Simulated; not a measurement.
# Sc2As: one candidate structure, part 2 of 2

Aim: relax Sc2As from this start, fluorite type (Fm-3m, No. 225), and see where it ends.

DFT r2SCAN, scalar-relativistic, plane waves, PAW. The steps go on from the part before.

## 4. Relaxing cell and atoms

The input, input.yaml:

```yaml
crystal:
  lattice:
    - [0.0, 3.1792267096, 3.1792267096]
    - [3.1792267096, 0.0, 3.1792267096]
    - [3.1792267096, 3.1792267096, 0.0]
  atoms:
    - { symbol: Sc, position: [0.25, 0.25, 0.25] }
    - { symbol: Sc, position: [0.75, 0.75, 0.75] }
    - { symbol: As, position: [0.0, 0.0, 0.0] }
basis:
  ecutwfc: 500
kpoints:
  mp_grid: { grid: [12, 12, 12] }
hamiltonian:
  xc: r2scan
scf:
  occupations: { method: gaussian, width: 0.1 }
output:
  forces: true
  stress: true
  eigenvalues: true
relax:
  adjacent_minimum: "off"
  f_tol: 0.01
  max_steps: 80
  cell: { stress_tol: 0.05 }
```

On the command line:

```console
> dft run input.yaml --threads 1 --pin off --max-ram 2560MiB --backend cpu --events-out ev --progress --plain --runs-dir out
```

The program printed:

```text
Warning: RAYON_NUM_THREADS=1 ignored (pool sized by the plan → 1); use --threads N
Engine: dft, aarch64-unknown-linux-gnu
Pseudopotentials: kind: paw
Pseudopotential: Sc, paw, valence charge 11, recommended cutoff 500 eV (meta_gga), Sc.paw
Pseudopotential: As, paw, valence charge 15, recommended cutoff 500 eV (meta_gga), As.paw
Functional definition: r2SCAN
  parameter k0 = 0.174
  parameter k1 = 0.065
  parameter a1 = 4.9479
  exchange = r2scan_x(k0 = k0, k1 = k1, a1 = a1)
  correlation = r2scan_c
Crystal: 3 atoms, lattice volume = 64.268 Å³
Basis set: ecut = 500 eV, 1639 PW (Γ), exchange–correlation on 144×144×144 points (64 copies of the dense FFT grid, shifted against one another)
Bands: 23, of which v1, the nominal top of the filled ones, is band 19 counted from 1 (18 counted from 0)
Symmetry: 48 space group operations
Space group: Fm-3m (ITA 225), of the structure as read, at distance tolerance 4.0e-5 Å
k-points: 72 of 1728
Non-local potential: Sc, projectors of the file, l = 0: 3, l = 1: 2, l = 2: 3, l = 3: 1
Non-local potential: As, projectors of the file, l = 0: 2, l = 1: 2, l = 2: 3, l = 3: 1
PAW form: soft (Blöchl's): semilocal exchange-correlation on the pseudo side does not see the compensation charge
PAW frozen core: Sc, regenerated for the run's functional (the file was generated under x = pbe(κ = 0.804, μ = 0.2195149727645171), c = pbe(β = 0.06672455060314922))
PAW frozen core: As, regenerated for the run's functional (the file was generated under x = pbe(κ = 0.804, μ = 0.2195149727645171), c = pbe(β = 0.06672455060314922))
PAW one-centre angular grid: Sc, 590 points (default); XC on 160 Gauss nodes
PAW one-centre angular grid: As, 590 points (default); XC on 160 Gauss nodes
Initial density: superposition of atomic densities (neutral atoms: chi_scale 0, normalization atom), corrected by the library's trained network
Initial wavefunctions: pseudopotential atomic-orbital guess
Functional: x = r2scan, c = r2scan; τ floored in thin density (d = 2e-4 eV/Å³)
SCF iter   1: F=—  HF=-9148.355786 eV  |F-HF|=—  |Δ(HF+E_count)|=         —  Δρ=7.74e-3  dr2=4.09e-2  dr2_τ=1.60e-2  ethr=1.77e-3  ⟨swp⟩=4.2  Hψ=6706  notcnv=0
preconditioner: auto → Kerker (q_TF=auto, 2.488 Å⁻¹)  [metal: Δε(μ)=0.028 eV  Ē_g=6.170 eV  σ=0.100 eV  W_gap=0.16  n_scr=14 (ndim 8)  ℏωp=15.4 eV  f_vac=0.000  D(μ)=3.01/eV (n_scr^D=26)]
SCF iter   2: F=—  HF=-9148.445678 eV  |F-HF|=—  |Δ(HF+E_count)|=   8.99e-2  Δρ=3.77e-3  dr2=1.08e-2  dr2_τ=3.42e-4  ethr=1.11e-4  ⟨swp⟩=2.0  Hψ=3744  notcnv=0
SCF iter   3: F=—  HF=-9148.445694 eV  |F-HF|=—  |Δ(HF+E_count)|=   1.60e-5  Δρ=1.53e-3  dr2=1.96e-3  dr2_τ=8.21e-5  ethr=2.91e-5  ⟨swp⟩=2.0  Hψ=1988  notcnv=0
SCF iter   4: F=—  HF=-9148.446240 eV  |F-HF|=—  |Δ(HF+E_count)|=   5.46e-4  Δρ=4.91e-4  dr2=1.44e-4  dr2_τ=8.70e-6  ethr=5.30e-6  ⟨swp⟩=2.0  Hψ=2117  notcnv=0
SCF iter   5: F=—  HF=-9148.446339 eV  |F-HF|=—  |Δ(HF+E_count)|=   9.96e-5  Δρ=1.64e-4  dr2=1.95e-5  dr2_τ=2.49e-7  ethr=3.89e-7  ⟨swp⟩=2.0  Hψ=2859  notcnv=0
SCF iter   6: F=—  HF=-9148.446365 eV  |F-HF|=—  |Δ(HF+E_count)|=   2.56e-5  Δρ=5.38e-5  dr2=1.51e-6  dr2_τ=7.89e-8  ethr=5.28e-8  ⟨swp⟩=2.0  Hψ=2540  notcnv=0
SCF iter   7: F=—  HF=-9148.446365 eV  |F-HF|=—  |Δ(HF+E_count)|=   7.71e-7  Δρ=1.25e-5  dr2=1.81e-7  dr2_τ=3.37e-9  ethr=4.08e-9  ⟨swp⟩=3.0  Hψ=3049  notcnv=0
SCF iter   8: F=-9148.446366 eV  HF=-9148.446366 eV  |F-HF|=3.47e-9  |Δ(HF+E_count)|=   8.15e-8  Δρ=4.40e-6  dr2=2.45e-8  dr2_τ=1.78e-10  ethr=2.70e-10  ⟨swp⟩=4.7  Hψ=5599  notcnv=0
SCF 1 converged in 8 iterations: F = -9148.446366 eV  dr2 = 2.45e-8
relax step   1: F+E_penalty+E_count = -9148.44636556 eV  Δ(F+E_penalty+E_count) = +0.000e0 eV  max|allowed force component| = 1.696e-17 eV/Å  Δτ_max = 0.0000 Å  P = -0.140 GPa  Ω = 64.268 Å³  (8 SCF iters, dr2 threshold 1.00e-7 eV, accepted)
Crystal: 3 atoms, lattice volume = 64.059 Å³
Initial density: handed on by an earlier stage of this run
Initial wavefunctions: those handed on with the density
iter 1 solved again at ethr=3.47e-8 eV; its pass at ethr=3.10e-3 eV (dr2=1.28e-5 eV) is discarded
SCF iter   1: F=—  HF=-9148.446135 eV  |F-HF|=—  |Δ(HF+E_count)|=         —  Δρ=9.37e-5  dr2=8.84e-6  dr2_τ=1.48e-4  ethr=3.47e-8  ⟨swp⟩=2.0  Hψ=9321  notcnv=0
preconditioner: auto → Kerker (q_TF=auto, 2.490 Å⁻¹)  [metal: Δε(μ)=0.021 eV  Ē_g=6.065 eV  σ=0.100 eV  W_gap=0.12  n_scr=14 (ndim 8)  ℏωp=15.4 eV  f_vac=0.000  D(μ)=3.11/eV (n_scr^D=26)]
SCF iter   2: F=—  HF=-9148.446451 eV  |F-HF|=—  |Δ(HF+E_count)|=   3.16e-4  Δρ=6.52e-5  dr2=3.60e-6  dr2_τ=4.62e-8  ethr=2.39e-8  ⟨swp⟩=2.1  Hψ=3041  notcnv=0
SCF iter   3: F=—  HF=-9148.446451 eV  |F-HF|=—  |Δ(HF+E_count)|=   9.25e-8  Δρ=3.45e-5  dr2=1.11e-6  dr2_τ=2.22e-8  ethr=9.73e-9  ⟨swp⟩=2.6  Hψ=2288  notcnv=0
SCF iter   4: F=—  HF=-9148.446451 eV  |F-HF|=—  |Δ(HF+E_count)|=   2.20e-7  Δρ=1.27e-5  dr2=2.49e-7  dr2_τ=5.28e-9  ethr=3.00e-9  ⟨swp⟩=2.7  Hψ=2710  notcnv=0
SCF iter   5: F=-9148.446451 eV  HF=-9148.446451 eV  |F-HF|=6.22e-9  |Δ(HF+E_count)|=   2.86e-8  Δρ=5.82e-6  dr2=4.68e-8  dr2_τ=5.62e-10  ethr=1.33e-10  ⟨swp⟩=2.4  Hψ=6171  notcnv=0
SCF 2 converged in 5 iterations: F = -9148.446451 eV  dr2 = 4.68e-8
relax step   2: F+E_penalty+E_count = -9148.44645089 eV  Δ(F+E_penalty+E_count) = -8.533e-5 eV  max|allowed force component| = 8.943e-17 eV/Å  Δτ_max = 0.0000 Å  P = +0.138 GPa  Ω = 64.059 Å³  energy of the carried Pulay correction = +8.331e-5 eV  (5 SCF iters, dr2 threshold 4.93e-8 eV, accepted)
Crystal: 3 atoms, lattice volume = 64.163 Å³
iter 1 solved again at ethr=8.00e-9 eV; its pass at ethr=3.10e-3 eV (dr2=2.96e-6 eV) is discarded
SCF iter   1: F=—  HF=-9148.446377 eV  |F-HF|=—  |Δ(HF+E_count)|=         —  Δρ=4.53e-5  dr2=1.97e-6  dr2_τ=3.64e-5  ethr=8.00e-9  ⟨swp⟩=2.0  Hψ=9311  notcnv=0
preconditioner: auto → Kerker (q_TF=auto, 2.489 Å⁻¹)  [metal: Δε(μ)=0.022 eV  Ē_g=6.061 eV  σ=0.100 eV  W_gap=0.12  n_scr=14 (ndim 8)  ℏωp=15.4 eV  f_vac=0.000  D(μ)=3.12/eV (n_scr^D=26)]
SCF iter   2: F=—  HF=-9148.446454 eV  |F-HF|=—  |Δ(HF+E_count)|=   7.66e-5  Δρ=3.01e-5  dr2=6.42e-7  dr2_τ=1.15e-8  ethr=5.31e-9  ⟨swp⟩=2.1  Hψ=3042  notcnv=0
SCF iter   3: F=—  HF=-9148.446454 eV  |F-HF|=—  |Δ(HF+E_count)|=   1.52e-8  Δρ=1.58e-5  dr2=1.74e-7  dr2_τ=5.08e-9  ethr=1.73e-9  ⟨swp⟩=2.2  Hψ=2180  notcnv=0
SCF iter   4: F=-9148.446454 eV  HF=-9148.446454 eV  |F-HF|=2.24e-9  |Δ(HF+E_count)|=   4.54e-8  Δρ=4.91e-6  dr2=3.23e-8  dr2_τ=7.70e-10  ethr=1.29e-10  ⟨swp⟩=2.1  Hψ=6201  notcnv=0
SCF 3 converged in 4 iterations: F = -9148.446454 eV  dr2 = 3.23e-8
relax step   3: F+E_penalty+E_count = -9148.44645394 eV  Δ(F+E_penalty+E_count) = -3.050e-6 eV  max|allowed force component| = 6.245e-17 eV/Å  Δτ_max = 0.0000 Å  P = -0.001 GPa  Ω = 64.163 Å³  energy of the carried Pulay correction = +4.202e-5 eV  (4 SCF iters, dr2 threshold 4.78e-8 eV, accepted)
Initial wavefunctions: pseudopotential atomic-orbital guess (no wavefunctions were taken with the density)
iter 1 solved again at ethr=6.71e-8 eV; its pass at ethr=3.10e-3 eV (dr2=2.48e-5 eV) is discarded
SCF iter   1: F=—  HF=-9148.446416 eV  |F-HF|=—  |Δ(HF+E_count)|=         —  Δρ=5.91e-6  dr2=3.36e-8  dr2_τ=6.27e-9  ethr=6.71e-8  ⟨swp⟩=3.3  Hψ=10500  notcnv=0
SCF iter   2: F=—  HF=-9148.446417 eV  |F-HF|=—  |Δ(HF+E_count)|=   9.97e-7  Δρ=4.06e-6  dr2=1.85e-8  dr2_τ=3.64e-10  ethr=9.07e-11  ⟨swp⟩=2.0  Hψ=2923  notcnv=0
SCF iter   3: F=—  HF=-9148.446417 eV  |F-HF|=—  |Δ(HF+E_count)|=   5.29e-9  Δρ=1.68e-6  dr2=4.73e-9  dr2_τ=3.04e-11  ethr=5.01e-11  ⟨swp⟩=3.0  Hψ=2940  notcnv=0
SCF iter   4: F=—  HF=-9148.446417 eV  |F-HF|=—  |Δ(HF+E_count)|=  7.64e-11  Δρ=7.53e-7  dr2=3.77e-10  dr2_τ=2.52e-11  ethr=1.28e-11  ⟨swp⟩=2.0  Hψ=2849  notcnv=0
SCF iter   5: F=—  HF=-9148.446417 eV  |F-HF|=—  |Δ(HF+E_count)|=  2.93e-10  Δρ=2.68e-7  dr2=4.51e-11  dr2_τ=1.10e-12  ethr=1.02e-12  ⟨swp⟩=2.0  Hψ=2066  notcnv=0
SCF iter   6: F=-9148.446417 eV  HF=-9148.446417 eV  |F-HF|=0.00e0  |Δ(HF+E_count)|=  9.28e-11  Δρ=7.81e-8  dr2=4.38e-12  dr2_τ=1.85e-13  ethr=1.00e-12  ⟨swp⟩=5.8  Hψ=6516  notcnv=0
SCF 4 converged in 6 iterations: F = -9148.446417 eV  dr2 = 4.38e-12
relax step   4: F+E_penalty+E_count = -9148.44641678 eV  Δ(F+E_penalty+E_count) = +3.716e-5 eV  max|allowed force component| = 6.476e-17 eV/Å  Δτ_max = 0.0000 Å  P = -0.001 GPa  Ω = 64.163 Å³  stress off target by 7.79e-4 GPa  SCF on the basis re-selected at this cell (its energy is not comparable with the rows above)  (6 SCF iters)
basis re-selected at this cell: Δ(F+E_penalty+E_count) = +3.716e-5 eV, ΔP = -0.000 GPa vs the last step (what re-selecting the basis moved, of the pressure what is left beyond the Pulay correction that the steps carried, after the strain that the cell walked since its last selection, with what the two solves' SCF thresholds leave and, on support functions, any second-order correction that the steps lacked; it is no measure of the basis error at this ecutwfc). This SCF's stress stands 7.79e-4 GPa from its target on what of the cell is left free (relax.cell.stress_tol is 5.00e-2 GPa) and its largest allowed force component is 6.48e-17 eV/Å (relax.f_tol is 1.00e-2 eV/Å): within both
SCF converged after 6 iterations
Free energy (F): -9148.446417 eV
Harris-Foulkes:  -9148.446417 eV  (|F-HF|=0.00e0)
Internal energy: -9148.430818 eV  (E = F + TS)
E sigma→0 (E₀):  -9148.438618 eV
Entropy (-TS):   -0.015598 eV (-5.199 meV/atom)
Fermi energy:    11.445887 eV
--- Per-component energies (eV) ---
  E_band       = -557.247244
  E_kinetic    = 631.562031
  E_local      = -3479.748959  (includes V_loc(G=0)·N_el)
  E_nonlocal   = -503.455149
  E_hartree    = 1584.734647
  E_xc         = -277.322771
  E_vxc        = -371.393128  (∫ρ·V_xc dr)
  E_paw        = -3778.074233  (= ΣΔE_a)
  E_vpaw       = -26.867228  (= ΣTr[D̂ρ^β])
  E_aug_tail   = 0.000004  (compensation charges beyond the density's cutoff)
  E_vtau       = 23.185925  (kinetic-family band-sum trace: ∫τ·v_τ [+ j·A + Jᵃ·Aᵃ] dr)
  E_ewald      = -3324.191997
  E_core_change = -1.934392  (= ΣΔE_core)
  E_smearing   = -0.015598  (= −TS)
  E_closure    = 0.000000  (closes the sum)
  Σ components = -9148.446417   (vs F -9148.446417, Δ=0.00e0)
--- Forces (eV/Å), atoms counted from 1 ---
  atom   1  Sc    -0.00000000     0.00000000     0.00000000
  atom   2  Sc     0.00000000    -0.00000000    -0.00000000
  atom   3  As    -0.00000000     0.00000000     0.00000000
  max |Σ_I F_I| component: 3.24e-17 eV/Å
--- Stress (GPa, compression-positive) ---
       -0.000779      -0.000000      -0.000000
       -0.000000      -0.000779      -0.000000
       -0.000000      -0.000000      -0.000779
  P = ⅓ Tr σ = -0.0008 GPa (-0.008 kbar)
--- Band table (eV; the first three rows and the last of 72) ---
  k-point 0: bands = ["-40.4818", "-40.3939", "-25.2038", "-25.2038", "-25.2038", "-25.1833", "-25.1833", "-18.2415", "-18.2415", "-18.2415", "-18.0297", "-18.0297", "-18.0297", "-1.3337", "7.3598", "7.3598", "7.3598", "10.6442", "10.6442", "11.4083", "14.4751", "14.4751", "14.4751"]
  k-point 1: bands = ["-40.4803", "-40.3954", "-25.2037", "-25.2037", "-25.2035", "-25.1833", "-25.1833", "-18.2397", "-18.2383", "-18.2383", "-18.0351", "-18.0337", "-18.0337", "-1.2938", "7.2219", "7.3870", "7.3870", "10.6822", "10.6822", "11.6825", "14.2168", "14.3486", "14.3486"]
  k-point 2: bands = ["-40.4757", "-40.3996", "-25.2035", "-25.2035", "-25.2029", "-25.1833", "-25.1833", "-18.2342", "-18.2287", "-18.2287", "-18.0506", "-18.0452", "-18.0452", "-1.1827", "6.9092", "7.4627", "7.4627", "10.7976", "10.7976", "12.3563", "13.7187", "14.0195", "14.0195"]
  k-point 71: bands = ["-40.4367", "-40.4367", "-25.2020", "-25.2011", "-25.2011", "-25.1835", "-25.1831", "-18.3296", "-18.3111", "-18.1465", "-18.1465", "-17.9859", "-17.9854", "-0.5030", "6.8156", "6.8156", "7.8829", "10.0347", "11.6260", "11.6260", "13.0603", "13.0814", "13.0814"]
--- Relaxed structure (3 steps of the walk, 3 accepted, 1 SCFs on fresh bases) ---
  F+E_penalty+E_count = -9148.44641678 eV   max|allowed force component| = 6.476e-17 eV/Å   (the final SCF, on the basis selected at the relaxed cell)
  cell:  # Å, volume = 64.1627 Å³
    - [2.563609054050594e-34, 3.177489516686095, 3.177489516686095]
    - [3.177489516686095, -1.7833802115134564e-34, 3.177489516686095]
    - [3.177489516686095, 3.177489516686095, -1.5126885722658782e-34]
  atoms:
    - { symbol: Sc, position: [0.25, 0.25, 0.25] }
    - { symbol: Sc, position: [0.75, 0.75, 0.75] }
    - { symbol: As, position: [4.884376929911682e-35, -6.798491335577706e-35, -1.283087678523379e-35] }
```

Wall time 65 s (1 thread of Arm Neoverse V1, shared host); peak memory 0.63 GiB.

The steps of the relaxation:

```csv
step,energy from step 1 (eV/cell),largest force component (eV/Å),pressure (GPa),volume (Å³)
1,0.0000,0.0000,-0.14,64.27
2,-0.0001,0.0000,0.14,64.06
3,-0.0001,0.0000,0.00,64.16
4,-0.0001,0.0000,0.00,64.16
```

Step 1 is the start. Step 4 repeats the geometry before it on a plane-wave basis chosen anew for that cell, so its energy need not be comparable with the rows above.

Lengths and angles in the start's conventional setting:

|  | before | after | change |
| --- | --- | --- | --- |
| a (Å) | 6.358 | 6.355 | -0.1 % |
| b (Å) | 6.358 | 6.355 | -0.1 % |
| c (Å) | 6.358 | 6.355 | -0.1 % |
| volume (Å³/atom) | 21.42 | 21.39 | -0.2 % |
| shortest distance (Å) | 2.753 | 2.752 | -0.1 % |
| space group (0.01 Å) | Fm-3m | Fm-3m | same |

Forces and stress were held to the start's 48 operations: a distortion of lower symmetry was not tested.

## 5. Variant: n_extra_bands 16

The input, input.yaml:

```yaml
crystal:
  lattice:
    - [0.0, 3.1774895167, 3.1774895167]
    - [3.1774895167, 0.0, 3.1774895167]
    - [3.1774895167, 3.1774895167, 0.0]
  atoms:
    - { symbol: Sc, position: [0.25, 0.25, 0.25] }
    - { symbol: Sc, position: [0.75, 0.75, 0.75] }
    - { symbol: As, position: [0.0, 0.0, 0.0] }
basis:
  ecutwfc: 500
kpoints:
  mp_grid: { grid: [12, 12, 12] }
hamiltonian:
  xc: r2scan
scf:
  occupations: { method: gaussian, width: 0.1 }
  n_extra_bands: 16
output:
  forces: true
  eigenvalues: true
  stress: true
```

On the command line:

```console
> dft run input.yaml --threads 1 --pin off --max-ram 2560MiB --backend cpu --events-out ev --progress --plain --runs-dir out
```

The program printed, cut to the lines that bear on the results:

```text
Warning: RAYON_NUM_THREADS=1 ignored (pool sized by the plan → 1); use --threads N
scf.n_extra_bands = 16 over 19 filled bands (N_el = 37.0): the run solves 35 bands
[...]
Pseudopotentials: kind: paw
Pseudopotential: Sc, paw, valence charge 11, recommended cutoff 500 eV (meta_gga), Sc.paw
Pseudopotential: As, paw, valence charge 15, recommended cutoff 500 eV (meta_gga), As.paw
Functional definition: r2SCAN
[...]
Crystal: 3 atoms, lattice volume = 64.163 Å³
Basis set: ecut = 500 eV, 1639 PW (Γ), exchange–correlation on 144×144×144 points (64 copies of the dense FFT grid, shifted against one another)
Bands: 35, of which v1, the nominal top of the filled ones, is band 19 counted from 1 (18 counted from 0)
Symmetry: 48 space group operations
Space group: Fm-3m (ITA 225), of the structure as read, at distance tolerance 4.0e-5 Å
k-points: 72 of 1728
[...]
SCF iter   1: F=—  HF=-9148.355307 eV  |F-HF|=—  |Δ(HF+E_count)|=         —  Δρ=7.69e-3  dr2=4.02e-2  dr2_τ=1.61e-2  ethr=1.77e-3  ⟨swp⟩=5.2  Hψ=10869  notcnv=0  defer=83
[...]
SCF iter   8: F=-9148.446417 eV  HF=-9148.446417 eV  |F-HF|=2.39e-9  |Δ(HF+E_count)|=   7.97e-8  Δρ=4.33e-6  dr2=2.42e-8  dr2_τ=1.69e-10  ethr=2.70e-10  ⟨swp⟩=8.9  Hψ=11061  notcnv=0
[...]
SCF converged after 8 iterations
Free energy (F): -9148.446417 eV
[...]
E sigma→0 (E₀):  -9148.438618 eV
Entropy (-TS):   -0.015599 eV (-5.200 meV/atom)
Fermi energy:    11.445857 eV
[...]
--- Forces (eV/Å), atoms counted from 1 ---
  atom   1  Sc     0.00000000     0.00000000     0.00000000
  atom   2  Sc     0.00000000    -0.00000000     0.00000000
  atom   3  As    -0.00000000     0.00000000     0.00000000
[...]
--- Stress (GPa, compression-positive) ---
       -0.000743       0.000000       0.000000
        0.000000      -0.000743      -0.000000
        0.000000      -0.000000      -0.000743
  P = ⅓ Tr σ = -0.0007 GPa (-0.007 kbar)
--- Band table (eV; the first three rows and the last of 72) ---
[...]
```

Wall time 23 s (1 thread of Arm Neoverse V1, shared host); peak memory 0.63 GiB.

| run | ending | energy change | pressure (GPa) | gap (eV) | force (eV/Å) | cycles | time |
| --- | --- | --- | --- | --- | --- | --- | --- |
| step 4 | converged | 0 | 0.0 | 0.00 | 0.00 | - | 65 s |
| variant | converged | 0.0 meV/atom | 0.0 | 0.00 | 0.00 | 8 | 23 s |

With the changed band count the energy agrees within 0.5 meV/atom.

## 6. Results

The summary covers parts 1 to 2. Changes of volume or cell count from the first structure of part 1.

| quantity | value |
| --- | --- |
| cell (conventional) | a = 6.355 Å, b = 6.355 Å, c = 6.355 Å, α = 90.00°, β = 90.00°, γ = 90.00° |
| space group | Fm-3m (No. 225) |
| volume | 21.39 Å³/atom |
| gap on the mesh | none (metal) |

**Reading.** The space group stayed Fm-3m, and from the first guess the volume went from 19.39 to 21.39 Å³/atom.
